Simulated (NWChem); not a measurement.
System: C2H2BrF; SMILES F/C=C\Br

Results from NWChem. Medium grid unless said otherwise, to which SCAN and Minnesota functionals are sensitive. Geometry: optimised at PBE0/def2-SVP. B3LYP is NWChem's, with the RPA form of VWN correlation. Total energies of different functionals are on different scales.

```tsv
level	energy (Ha)	highest occupied level (eV)	orbital gap (eV)	dipole (D)
B3LYP/def2-SVP	-2750.9557	-6.89	6.77	1.88
PBE/def2-SVP	-2750.3504	-5.91	5.02	1.73
Hartree-Fock/def2-SVP	-2748.2588	-9.91	13.93	2.42
r2SCAN0/def2-SVP	-2750.8033	-7.40	7.51	2.08
MN15-L/def2-SVP	-2750.7988	-6.36	5.93	2.00
LDA (Slater exchange, VWN5)/def2-SVP	-2746.0381	-6.07	4.95	1.77
LC-BLYP (range parameter 0.33 per bohr)/def2-SVP	-2750.2233	-9.33	11.61	1.91
BLYP/def2-SVP	-2750.9112	-5.70	4.99	1.67
B97-2/def2-SVP	-2751.5506	-6.96	6.93	1.96
```
